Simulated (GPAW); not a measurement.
# Ta2C (P-3m1) in GPAW: band structure with PBEsol

Aim: the band structure of Ta2C with PBEsol.

Everything below comes from runs of GPAW 26.7.0. Logs are shortened: lines on timing, memory, paths and dates and some standing lists are left out, and cuts for length are marked. The log counts tension as positive stress, the text compression.

## 1. The crystal as given

Symmetry: P-3m1, No. 164, trigonal system. The conventional cell has a = 3.106 Å, b = 3.106 Å, c = 4.946 Å, α = 90.00°, β = 90.00°, γ = 120.00°. Ta (site symmetry 3m) has 3 C at 2.18 Å as nearest neighbours. C (site symmetry -3m) is surrounded by 6 Ta at 2.18 Å.

## 2. Band structure, PBEsol

run.py

```python
from ase import Atoms
from ase.dft.bandgap import bandgap
from ase.io import write
from ase.units import GPa
from gpaw import GPAW, PW, setup_paths

setup_paths.insert(0, '.')

atoms = Atoms(['Ta', 'Ta', 'C'],
              cell=[[3.1059, 0.0, 0.0],
                    [-1.55295, 2.6897883016, 0.0],
                    [0.0, 0.0, 4.9464]],
              scaled_positions=[[0.6666666667, 0.3333333333, 0.74799],
                                [0.3333333333, 0.6666666667, 0.25201],
                                [0.0, 0.0, 0.0]],
              pbc=True)

calc = GPAW(mode=PW(800),
            xc='PBEsol',
            kpts={'size': (8, 8, 5), 'gamma': True},
            occupations={'name': 'fermi-dirac', 'width': 0.05},
            nbands=29,
            convergence={'density': 1e-05, 'energy': 1e-05},
            maxiter=150,
            txt='gpaw.txt')
atoms.calc = calc
energy = atoms.get_potential_energy()
forces = atoms.get_forces()
stress = atoms.get_stress()
calc.write('gs.gpw')
write('result.traj', atoms)
print(f'Energy: {energy:.6f} eV')
print('Forces (eV/A):')
print(forces.round(4))
print('Stress (GPa):', (stress / GPa).round(3))
print('Fermi level:', round(calc.get_fermi_level(), 4), 'eV')
print(f'Gap: {bandgap(calc)[0]:.4f} eV, direct: {bandgap(calc, direct=True)[0]:.4f} eV')

path = atoms.cell.bandpath('GMKGALHA,LM,KH', npoints=60, eps=1e-4)
bs_calc = calc.fixed_density(kpts=path, symmetry='off', nbands=42,
                             convergence={'bands': 'CBM+6.0', 'eigenstates': 1e-6}, txt='bands.txt')
bs = bs_calc.band_structure()
bs.write('bs.json')
print(f'Gap on the path: {bandgap(bs_calc)[0]:.4f} eV')
```

Potentials or basis: PAW data sets generated in the run's folder for this functional, pw.

Run with:

```console
> gpaw-setup -f PBEsol C Ta
> OMP_NUM_THREADS=1 python run.py
```

gpaw.txt:

```text
__  _  _
 | _ |_)|_||  |
 |__||  | ||/\| - 26.7.0

Input parameters:
  mode=PW(ecut=800.0),
  convergence={'density': 1e-05, 'energy': 1e-05},
  kpts=MonkhorstPack(size=(8, 8, 5), gamma=True),
  maxiter=150,
  nbands=29,
  occupations=Occupations(name='fermi-dirac', width=0.05),
  xc=XC(name='PBEsol')

Diagonalizing LCAO Hamiltonian
Converting LCAO to pw mode

            Ta

         Ta

       C

Atoms  # Å, Bohr magnetons
|   | symbol |         x |        y |        z |    initial magnetic moments |
|---|--------|-----------|----------|----------|-----------------------------|
| 0 |     Ta |  1.552950 | 0.896596 | 3.699858 | ( 0.0000,  0.0000,  0.0000) |
| 1 |     Ta | -0.000000 | 1.793192 | 1.246542 | ( 0.0000,  0.0000,  0.0000) |
| 2 |      C |  0.000000 | 0.000000 | 0.000000 | ( 0.0000,  0.0000,  0.0000) |

Unit cell  # Å
| periodic |         x |        y |        z |  lengths |     angles |
|----------|-----------|----------|----------|----------|------------|
|      yes |  3.105900 | 0.000000 | 0.000000 | 3.105900 |  90.000000 |
|      yes | -1.552950 | 2.689788 | 0.000000 | 3.105900 |  90.000000 |
|      yes |  0.000000 | 0.000000 | 4.946400 | 4.946400 | 120.000000 |

Number of symmetries: 12
Symmetry operations  # r_c * U_cc + t_c -> r_c
|    | kind |            matrix            |
|----|------|------------------------------|
|  0 |  σ   |  1, 1, 0,  0,-1, 0,  0, 0, 1 |
|  1 |  S6  |  1, 1, 0, -1, 0, 0,  0, 0,-1 |
|  2 |  E   |  1, 0, 0,  0, 1, 0,  0, 0, 1 |
|  3 |  C2  |  1, 0, 0, -1,-1, 0,  0, 0,-1 |
|  4 |  C2  |  0, 1, 0,  1, 0, 0,  0, 0,-1 |
|  5 |  C3  |  0, 1, 0, -1,-1, 0,  0, 0, 1 |
|  6 |  S6  |  0,-1, 0,  1, 1, 0,  0, 0,-1 |
|  7 |  σ   |  0,-1, 0, -1, 0, 0,  0, 0, 1 |
|  8 |  σ   | -1, 0, 0,  1, 1, 0,  0, 0, 1 |
|  9 |  i   | -1, 0, 0,  0,-1, 0,  0, 0,-1 |
| 10 |  C3  | -1,-1, 0,  1, 0, 0,  0, 0, 1 |
| 11 |  C2  | -1,-1, 0,  0, 1, 0,  0, 0,-1 |

BZ-sampling:
  Number of BZ points: 320
  Number of IBZ points: 40

  Monkhorst-Pack size: [8, 8, 5]
  Monkhorst-Pack shift: [0.0625, 0.0625, 0.0]

K-points  # in reciprocal-cell coordinates
|     |                                coordinates |     weight |
|-----|--------------------------------------------|------------|
|   0 | (  0.00000000,   0.00000000,   0.00000000) | 0.00312500 |
|   1 | (  0.00000000,   0.00000000,   0.20000000) | 0.00625000 |
|   2 | (  0.00000000,   0.00000000,   0.40000000) | 0.00625000 |
|   3 | (  0.12500000,   0.00000000,  -0.40000000) | 0.01875000 |
|   4 | (  0.12500000,   0.00000000,  -0.20000000) | 0.01875000 |
|   5 | (  0.12500000,   0.00000000,   0.00000000) | 0.01875000 |
|   6 | (  0.12500000,   0.00000000,   0.20000000) | 0.01875000 |
|   7 | (  0.12500000,   0.00000000,   0.40000000) | 0.01875000 |
|   8 | (  0.25000000,  -0.12500000,   0.00000000) | 0.01875000 |
|   9 | (  0.25000000,  -0.12500000,   0.20000000) | 0.03750000 |
| ... |                                            |            |
|  39 | (  0.50000000,   0.50000000,   0.40000000) | 0.01875000 |

Plane wave coefficients: 2135
Cutoff: 800.0 eV

Spin-components: 1 (collinear spins)
Bands:           29
Projectors:      17
Spin-degeneracy: 2
Datatype:        complex128

Parallelization:
  kpt:    1
  domain: 1
  band:   1

Density:
  Valence electrons: 30.0
  Components: 1
  Grid points: [21 21 35]
  Charge: 0.0  # |e|

Potential:
  Grid points: [21 21 35]

species:
  Ta:
    name:    Tantalum
    Z:       73.0
    valence: 13
    core:    60
    charge:  0.0  # [|e|]
    compensation charges:
      type: gauss
      rc: 0.42  # [Å]
      lmax: 2
    cutoffs:
      filter: 2.36  # [Å]
      core: 3.45  # [Å]
    projectors
    | kind |    occ | energy [eV] | rcut [Å] |
    |------|--------|-------------|----------|
    |   5s |  2.000 |     -72.818 |    1.365 |
    |   6s |  2.000 |      -5.457 |    1.365 |
    |   5p |  6.000 |     -39.444 |    1.349 |
    |   6p |  0.000 |      -1.369 |    1.349 |
    |   5d |  3.000 |      -3.632 |    1.307 |
    |    d |        |      23.579 |    1.307 |

    Using partial waves for Ta as LCAO basis

  C:
    name:    Carbon
    Z:       6.0
    valence: 4
    core:    2
    charge:  0.0  # [|e|]
    compensation charges:
      type: gauss
      rc: 0.20  # [Å]
      lmax: 2
    cutoffs:
      filter: 1.14  # [Å]
      core: 1.14  # [Å]
    projectors
    | kind |    occ | energy [eV] | rcut [Å] |
    |------|--------|-------------|----------|
    |   2s |  2.000 |     -13.648 |    0.635 |
    |   2p |  2.000 |      -5.232 |    0.635 |
    |    s |        |      13.563 |    0.635 |
    |    p |        |      21.979 |    0.635 |
    |    d |        |       0.000 |    0.635 |

    Using partial waves for C as LCAO basis

Reference energy: -849115.242583  # eV

eigensolver:
  PPCG
  Converge bands: occupied
  niter=2

density mixing:
  MSR1-Mixer
  Pratt-step length: 0.05
  Maximum mixing coefficient: 0.75
  Old densities: 10
  SVD Regularization: 0.005
  Good broyden scale: 1.0
  Trust region scale: 1.0
  Backstep threshold: 4.0
  History deletion threshold: 6.0
  Fourier metric: weight=20.0, sigma=0.015

occupation numbers:
  Fermi-Dirac:
    width: 0.0500  # eV

poisson solver:
  ecut: 6400.0  # eV

xc functional:
  name: PBEsol with 2 nearest neighbor stencil

convergence criteria:
- Maximum integral of absolute [dens]ity change: 1e-05 electrons / valence electron
- Maximum [total energy] change in last 3 cyles: 1e-05 eV / valence electron
- Maximum integral of absolute [eigenst]ate change: 4e-08 eV^2 / valence electron
maximum number of iterations: 150

SCF iterations
|iter     | |      energy | eigst |  dens |
|---------|-|-------------|-------|-------|
|iter:   1| |  -34.969568 | +0.05 |       |
|iter:   2| |  -34.306281 | -2.27 | -1.00 |
|iter:   3| |  -32.792627 | -1.46 | -1.06 |
|iter:   4| |  -32.791030 | -2.67 | -1.67 |
|iter:   5| |  -32.796527 | -3.30 | -1.97 |
|iter:   6| |  -32.797635 | -3.98 | -2.36 |
|iter:   7| |  -32.797683 | -5.55 | -3.23 |
|iter:   8| |  -32.797684c| -7.55c| -4.03 |
|iter:   9| |  -32.797684c| -8.30c| -4.50 |
|iter:  10| |  -32.797684c| -9.53c| -5.57c|

Converged in 10 steps
Energy contributions relative to reference atoms: (reference = -849115.242583)

Energy contributions:
  Kinetic:          25.161765
  Coulomb:         -28.097683
  Zero:             -0.439661
  External:          0.000000
  Xc:              -29.418440
  Entropy:          -0.007330
  Spinorbit:         0.000000
  ----------------------------
  Free energy:     -32.801349
  Extrapolated:    -32.797684

dipole moment: (-3.083762, -5.341232, -9.822287)  # |e|*Ang

Fermi level: 12.192
Eigenvalues  # (at kpt = [0.000, 0.000, 0.000])
| band index |      eig [eV] | occ [0-2] |
|------------|---------------|-----------|
|          0 |       -55.417 |     2.000 |
|        ... |               |           |
|          5 |       -21.813 |     2.000 |
|          6 |       -21.813 |     2.000 |
|          7 |       -21.728 |     2.000 |
|          8 |        -0.714 |     2.000 |
|          9 |         5.411 |     2.000 |
|         10 |         8.638 |     2.000 |
[... 8 lines left out ...]
|         19 |        14.590 |     0.000 |
|         20 |        15.117 |     0.000 |
|        ... |               |           |
|         28 |        28.850 |     0.000 |

No gap
No difference between direct/indirect transitions

Forces  # eV/Ang
|       x |        y |        z |
|---------|----------|----------|
| 0.00000 | -0.00000 | -0.09800 |  # Ta   0
| 0.00000 |  0.00000 |  0.09800 |  # Ta   1
| 0.00000 |  0.00000 |  0.00000 |  # C    2

Stress tensor  # eV/Ang^3
|         x |         y |         z |
|-----------|-----------|-----------|
|  0.014168 | -0.000000 |  0.000000 |
| -0.000000 |  0.014168 | -0.000000 |
|  0.000000 | -0.000000 |  0.019166 |

# Writing to gs.gpw (mode='')
```

Run time: 86 s. Hardware: 1 thread of Arm Neoverse V2, shared host; peak memory 0.36 GiB.

Results:

* Free energy: -32.8013 eV
* Pressure: -2.5 GPa
* Largest force: 0.098 eV/Å
* Band gap along the path: none (metal or under the smearing width)

Forces in eV/Å, atoms in the order of the input:
```
Ta   0.000  0.000 -0.098
Ta   0.000  0.000  0.098
C    0.000  0.000  0.000
```

Stress tensor (GPa, compression positive):
```
-2.27  0.00  0.00
 0.00 -2.27  0.00
 0.00  0.00 -3.07
```

Levels at the corners of the path, in eV from the Fermi level:
| point | band 11 | band 12 | band 13 | band 14 | band 15 | band 16 | band 17 | band 18 | band 19 | band 20 |
| --- | --- | --- | --- | --- | --- | --- | --- | --- | --- | --- |
| Γ | -3.55 | -3.55 | -2.96 | 0.01 | 0.53 | 0.53 | 1.16 | 1.16 | 2.40 | 2.40 |
| M | -4.28 | -3.95 | -3.66 | -1.74 | -0.23 | 3.33 | 3.46 | 4.64 | 5.05 | 5.17 |
| K | -5.29 | -3.81 | -2.47 | -1.72 | -1.72 | 2.59 | 2.59 | 3.67 | 4.15 | 4.15 |
| Γ | -3.55 | -3.55 | -2.96 | 0.01 | 0.53 | 0.53 | 1.16 | 1.16 | 2.40 | 2.40 |
| A | -3.79 | -3.79 | -1.74 | -1.54 | -0.25 | -0.25 | 2.95 | 2.95 | 3.48 | 3.48 |
| L | -4.55 | -3.53 | -2.50 | -1.12 | -0.95 | 1.58 | 1.60 | 4.29 | 4.82 | 4.93 |
| H | -5.68 | -4.08 | -1.48 | -1.09 | -1.09 | 1.27 | 2.40 | 2.40 | 5.13 | 5.13 |
| A | -3.79 | -3.79 | -1.74 | -1.54 | -0.25 | -0.25 | 2.95 | 2.95 | 3.48 | 3.48 |
| L | -4.55 | -3.53 | -2.50 | -1.12 | -0.95 | 1.58 | 1.60 | 4.29 | 4.82 | 4.93 |
| M | -4.28 | -3.95 | -3.66 | -1.74 | -0.23 | 3.33 | 3.46 | 4.64 | 5.05 | 5.17 |
| K | -5.29 | -3.81 | -2.47 | -1.72 | -1.72 | 2.59 | 2.59 | 3.67 | 4.15 | 4.15 |
| H | -5.68 | -4.08 | -1.48 | -1.09 | -1.09 | 1.27 | 2.40 | 2.40 | 5.13 | 5.13 |

Caveat: spin-orbit coupling is left out, which moves the levels of the heavy elements.
